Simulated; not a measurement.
# CoSn6S8: the cost of one run

Method: DFT PBE, scalar-relativistic, plane waves, PAW.

2 further runs of the same task are left out: 1 that didn't finish, 1 set aside as unsound or not needed.

**1. Starting point**

It takes space group Pnma (No. 62, orthorhombic). Conventional cell: a = 11.447 Å, b = 4.022 Å, c = 4.457 Å, α = 90.00°, β = 90.00°, γ = 90.00°. Sn (site symmetry m) is surrounded by 3 S at 2.66 to 2.68 Å. Around S (site symmetry m) lie 3 Sn at 2.66 to 2.68 Å.

Structure file:

```
CELL_PARAMETERS angstrom
11.44744 0.00000 0.00000
0.00000 4.02226 0.00000
0.00000 0.00000 4.45657
ATOMIC_POSITIONS crystal
Sn 0.62153 0.25000 0.36950
Sn 0.37847 0.75000 0.63050
Sn 0.87847 0.75000 0.86950
Sn 0.12153 0.25000 0.13050
S 0.34985 0.25000 0.02261
S 0.65015 0.75000 0.97739
S 0.15015 0.75000 0.52261
S 0.84985 0.25000 0.47739
```

It goes back to an entry of the Materials Project.

It is the result of an earlier relaxation at this level (volume 25.65 Å³/atom; gap on the mesh: 1.05 eV).

**2. Relaxing the first end**

The supercell's rows are 0 1 -1; 0 1 1; 1 0 0 in vectors of the relaxed cell. Atom 1 is the Co that will move.

File input.yaml:

```yaml
crystal:
  lattice:
    - [0.0, 4.0222571687, -4.4565667719]
    - [0.0, 4.0222571687, 4.4565667719]
    - [11.4474436324, 0.0, 0.0]
  atoms:
    - { symbol: Co, position: [0.9402524204, 0.3097475796, 0.621525243], spin: 3.0 }
    - { symbol: Sn, position: [0.4402524204, 0.8097475796, 0.621525243] }
    - { symbol: Sn, position: [0.0597475796, 0.6902524204, 0.378474757] }
    - { symbol: Sn, position: [0.9402524204, 0.8097475796, 0.878474757] }
    - { symbol: Sn, position: [0.4402524204, 0.3097475796, 0.878474757] }
    - { symbol: Sn, position: [0.0597475796, 0.1902524204, 0.121525243] }
    - { symbol: Sn, position: [0.5597475796, 0.6902524204, 0.121525243] }
    - { symbol: S, position: [0.1136952512, 0.1363047488, 0.3498526878] }
    - { symbol: S, position: [0.6136952512, 0.6363047488, 0.3498526878] }
    - { symbol: S, position: [0.8863047488, 0.8636952512, 0.6501473122] }
    - { symbol: S, position: [0.3863047488, 0.3636952512, 0.6501473122] }
    - { symbol: S, position: [0.1136952512, 0.6363047488, 0.1501473122] }
    - { symbol: S, position: [0.6136952512, 0.1363047488, 0.1501473122] }
    - { symbol: S, position: [0.8863047488, 0.3636952512, 0.8498526878] }
    - { symbol: S, position: [0.3863047488, 0.8636952512, 0.8498526878] }
basis:
  ecutwfc: 420
  xc_grid: 2
kpoints:
  mp_grid: { grid: [3, 3, 2], shift: [0.0, 0.0, 0.5] }
hamiltonian:
  xc: pbe
scf:
  occupations: { method: gaussian, width: 0.02 }
output:
  forces: true
  stress: false
  eigenvalues: true
  populations: true
  write_density: true
  write_potential: true
  elf: true
  volumetric_format: npy
magnetization:
  spin_polarized: true
relax:
  adjacent_minimum: "off"
  f_tol: 0.02
  max_steps: 60
```

The run is started by

```bash
$ dft run input.yaml --threads 4 --pin off --max-ram 10240MiB --backend cpu --events-out ev --progress --plain --runs-dir out
```

**Question.** How long does this run take on 4 threads of Arm Neoverse V2, shared host, and how much memory does it need?

About 10 min, with a peak of 1.4 GiB.
